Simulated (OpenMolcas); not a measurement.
# F, step by step

Aim: a series of 9 runs (ROHF/def2-TZVP, CASSCF(7,4)/def2-TZVP, CASPT2(7,4)/def2-TZVP, CASPT2[IPEA 0](7,4)/def2-TZVP, SC-NEVPT2(7,4)/def2-TZVP, PC-NEVPT2(7,4)/def2-TZVP, MC-PDFT[tPBE](7,4)/def2-TZVP, MC-PDFT[ftPBE](7,4)/def2-TZVP, and more) of F. 

Program for the calculation: OpenMolcas 26.06.

### 1 A single-point energy at ROHF/def2-TZVP (run 1)

Contents of coord.xyz:

```xyz
1

F      0.000000     0.000000     0.000000
```

Contents of step1.inp:

```
&GATEWAY
BASLIB=$CurrDir
COORD=coord.xyz
BASIS=def2-TZVP
GROUP=NoSym
&SEWARD
&SCF
UHF
SPIN=2
PRORBITALS=1 2
&RASSCF
FILEORB=$Project.UnaOrb
SPIN=2
NACTEL=1 0 0
INACTIVE=4
RAS2=1
OUTORBITALS=Canonical
ORBLISTING=Nothing
```

The basis set def2-TZVP is read from a file made from the Basis Set Exchange's data (not shown).

Started as:

```
$ export MOLCAS_MEM=1860
$ pymolcas step1.inp > step1.log
```

The log of the run:

```text
--- Start Module: gateway ---

                                              &GATEWAY

                       available to each process: 1.9 GB of memory, 1 thread

 Basis Set     1 Label: F.DEF2-TZVP
 Basis set is read from library:.
 basistype.tbl is not found

++    Symmetry information:
      ---------------------

                    Character Table for C1

                             E
                    a        1  x, y, xy, Rz, z, xz, Ry, yz, Rx, I
--

++    Basis set information:
      ----------------------

      Basis set label: F.DEF2-TZVP.........

      Electronic valence basis set:
      ------------------
      Associated Effective Charge   9.000000 au
      Associated Actual Charge      9.000000 au
      Nuclear Model: Point charge

      Shell  nPrim  nBasis  Cartesian Spherical Contaminant
         s      11       5        X
         p       6       3        X
         d       2       2                 X
         f       1       1                 X
--

++    Molecular structure info:
      -------------------------

                    ************************************************
                    **** Cartesian Coordinates / bohr, angstrom ****
                    ************************************************

     Center  Label                x              y              z                     x              y              z
        1      F1               0.000000       0.000000       0.000000              0.000000       0.000000       0.000000
--

            Nuclear Potential Energy              0.00000000 au

--- Stop Module: gateway /rc=_RC_ALL_IS_WELL_ ---

--- Start Module: seward ---

                                              &SEWARD

                       available to each process: 1.9 GB of memory, 1 thread

               SEWARD will generate:
                  Multipole Moment integrals up to order  2
                  Kinetic Energy integrals
                  Nuclear Attraction integrals (point charge)
                  One-Electron Hamiltonian integrals
                  Velocity integrals
                  Orbital angular momentum around (  0.0000   0.0000   0.0000 )
                  Velocity quadrupole around (  0.0000   0.0000   0.0000 )
                  Two-Electron Repulsion integrals

                   Integrals are discarded if absolute value <: 1.00E-14
                   Integral cutoff threshold is set to       <: 1.00E-16

            Nuclear Potential Energy              0.00000000 au

      Basis set specifications :
      Symmetry species         a
      Basis functions           31

--- Stop Module: seward /rc=_RC_ALL_IS_WELL_ ---

--- Start Module: scf ---

                                                &SCF

                       available to each process: 1.9 GB of memory, 1 thread

++    Input section:
      --------------

      Header of the integral files:

      Cartesian coordinates in angstrom:
      -----------------------------------------------------
      No.  Label        X            Y            Z
      -----------------------------------------------------
       1   F1         0.00000000   0.00000000   0.00000000
      -----------------------------------------------------
      Nuclear repulsion energy =    0.00000000
--

++    Orbital specifications:
      -----------------------

      Symmetry species               1
                                     a
      Frozen orbitals                0
      Occupied orbitals alpha        5
      Occupied orbitals beta         4
      Secondary orbitals alpha      26
      Secondary orbitals beta       27
      Deleted orbitals               0
      Total number of orbitals      31
      Number of basis functions     31
--

      Molecular charge                           0.000

++    Optimization specifications:
      ----------------------------

      SCF Algorithm: Conventional USCF
      D(i)-D(i-1) density differences are used
      Number of density matrices in core                 5
      Maximum number of NDDO SCF iterations            400
      Maximum number of HF SCF iterations              400
      Threshold for SCF energy change             1.00E-09
      Threshold for density matrix                1.00E-04
      Threshold for Fock matrix                   1.50E-04
      Threshold for linear dependence             1.00E-09
      Threshold at which DIIS is turned on        1.50E-01
      Maximum depth in the DIIS procedure                5
      Maximum depth in the BFGS Hessian update          30
      Threshold at which QNR/C2DIIS is turned on  7.50E-02
      Threshold for Norm(delta) (QNR/C2DIIS)      1.00E-03
      All orbitals punched on: UHFORB
--

      Input vectors read from INPORB
      Orbital file label: *Guess orbitals

++ Convergence information
                               UHF SCF        iterations: Energy and convergence statistics

[... 12 lines left out ...]
       Convergence after   9 Iterations
[... 3 lines left out ...]
 *                                             SCF/KS-DFT Program, Final results                                             *
 *                                                       Final Results                                                       *
[... 96 lines left out ...]
      Title: Natural orbitals
[... 28 lines left out ...]
      Dipole Moment (debye):
[... 30 lines left out ...]
      Nuclear repulsion energy =    0.00000000
[... 15 lines left out ...]
++    Orbital specifications:
      -----------------------

      Symmetry species                           1
                                                 a
      Frozen orbitals                            0
      Inactive orbitals                          4
      Active orbitals                            1
      RAS1 orbitals                              0
      RAS2 orbitals                              1
      RAS3 orbitals                              0
      Secondary orbitals                        26
      Deleted orbitals                           0
      Number of basis functions                 31
--

++    CI expansion specifications:
      ----------------------------

      Number of CSFs                             1
      Number of determinants                     1
      Number of root(s) required                 1
      Root chosen for geometry opt.              1
      CI root used                               1

      highest root included in the CI            1
      max. size of the explicit Hamiltonian      1
--

++    Optimization specifications:
      ----------------------------

      RASSCF algorithm: Conventional
      Maximum number of macro iterations       200
      Maximum number of SX iterations          100
      Threshold for RASSCF energy            1.000E-08
      Threshold for max MO rotation          1.000E-01
      Threshold for max BLB element          1.000E-04
      Level shift parameter                  5.000E-01
      Make Quasi-Newton update
--

      The MO-coefficients are taken from the file:
      step1.UnaOrb
      Title:UHF natural orbitals

      Total molecular charge    0.00

      ************************************************************************************************************************
      *                                            Wave function control section                                             *
      ************************************************************************************************************************

                                         RASSCF iterations: Energy and convergence statistics
                                         ----------------------------------------------------

          iter iter root      energy       change     param      element    value   shift minimum  type update hh:mm:ss
 Nr of preliminary CI iterations:   1
        1   1   10    1   -99.40714701    0.00E+00  -3.32E-03    5  11 1 -3.98E-03*  0.15   0.00    SX    NO    0:00:00
        2   1   10    1   -99.40716580   -1.88E-05* -4.39E-04    3   7 1  8.06E-04*  0.15   0.00    SX    NO    0:00:00
        3   1    8    1   -99.40716728   -1.48E-06* -2.68E-04    5  18 1 -4.53E-04*  0.15   0.00    SX    NO    0:00:00
        4   1    8    1   -99.40716744   -1.67E-07*  3.88E-05    2   8 1  1.06E-04*  0.15   0.00    SX    NO    0:00:00
        5   1    8    1   -99.40716746   -1.97E-08* -4.16E-05    5  18 1 -5.41E-05   0.15   1.15    QN   YES    0:00:00
        6   1    3    1   -99.40716747   -2.72E-09   1.14E-06    4  10 1 -2.34E-06   0.15   0.98    QN   YES    0:00:00
      Convergence after  6 iterations
        7   1    3    1   -99.40716747   -6.38E-12   1.14E-06    4  20 1  9.32E-07   0.15   0.98    QN   YES    0:00:00

      ************************************************************************************************************************
                                                      Wave function printout:
                       occupation of active orbitals, and spin coupling of open shells (u,d: Spin up or down)
      ************************************************************************************************************************

      Note: transformation to natural orbitals
      has been made, which may change the order of the CSFs.

      printout of CI-coefficients larger than  0.05 for root  1
      energy=     -99.407167
      conf/sym  1     Coeff  Weight
             1  u   1.00000 1.00000

      Natural orbitals and occupation numbers for root  1
      sym 1:   1.000000

      ************************************************************************************************************************
      *                                                    Final results                                                     *
      ************************************************************************************************************************

++    Final optimization conditions:
      ------------------------------

      Average CI energy                             -99.40716747
      RASSCF energy for state  1                    -99.40716747
      Super-CI energy                                -0.00000000
      RASSCF energy change                           -0.00000000
      Max change in MO coefficients              -1.190E-06
      Max non-diagonal density matrix element     1.140E-06
      Maximum BLB matrix element                  9.320E-07
      (orbital pair   4,  20 in symmetry   1)
      Norm of electronic gradient            1.719E-06
--

      Final state energy(ies):
      ------------------------

::    RASSCF root number  1 Total energy:    -99.40716747
      Von Neumann Entropy (Root   1) =  0.50000

      Mulliken population analysis for root number:  1
      -----------------------------------------------

++    Molecular charges:
      ------------------

      Mulliken charges per centre
      ---------------------------

                F1
      Total    9.0000

      N-E     -0.0000

      Total electronic charge=    9.000000

      Total            charge=   -0.000000
--

      Expectation values of various properties for root number:  1
      -----------------------------------------------------------

++    Molecular properties:
      ---------------------

      Charge (e):
                      =   -0.0000
      Dipole Moment (debye):
      Origin of the operator (angstrom)=    0.0000    0.0000    0.0000
                   X=  3.3967E-16               Y= -3.2337E-16               Z=  4.7668E-16           Total=  6.6870E-16
      Quadrupole Moment (debye*angstrom):
      Origin of the operator (angstrom)=    0.0000    0.0000    0.0000
                  XX= -3.9713E+00              XY=  4.1271E-14              XZ=  5.2547E-16              YY= -4.8752E+00
                  YZ=  2.1989E-09              ZZ= -4.8752E+00
      In traceless form (debye*angstrom)
                  XX=  9.0388E-01              XY=  6.1907E-14              XZ=  7.8821E-16              YY= -4.5194E-01
                  YZ=  3.2984E-09              ZZ= -4.5194E-01
--

      Mulliken spin population analysis for root number:  1
      ---------------------------------------------------

++    Molecular charges:
      ------------------

      Mulliken spin population per centre
      ---------------------------

                F1
      Total    1.0000

      Total electronic spin=    1.000000
--

      Canonical orbitals are written to the RASORB file
      Natural orbitals for root   1 are written to the RASORB.1 file
      Spin density orbitals for root   1 are written to the SPDORB.1 file

--- Stop Module: rasscf /rc=_RC_ALL_IS_WELL_ ---

.##################.
.# Happy landing! #.
.##################.

    Timing: Wall=1.21 User=0.92 System=0.28
```

Wall time 1.4 s (1 thread of Intel Xeon 6975P-C (Granite Rapids), shared host); peak memory 0.37 GiB.

[end of part 1 of 2]
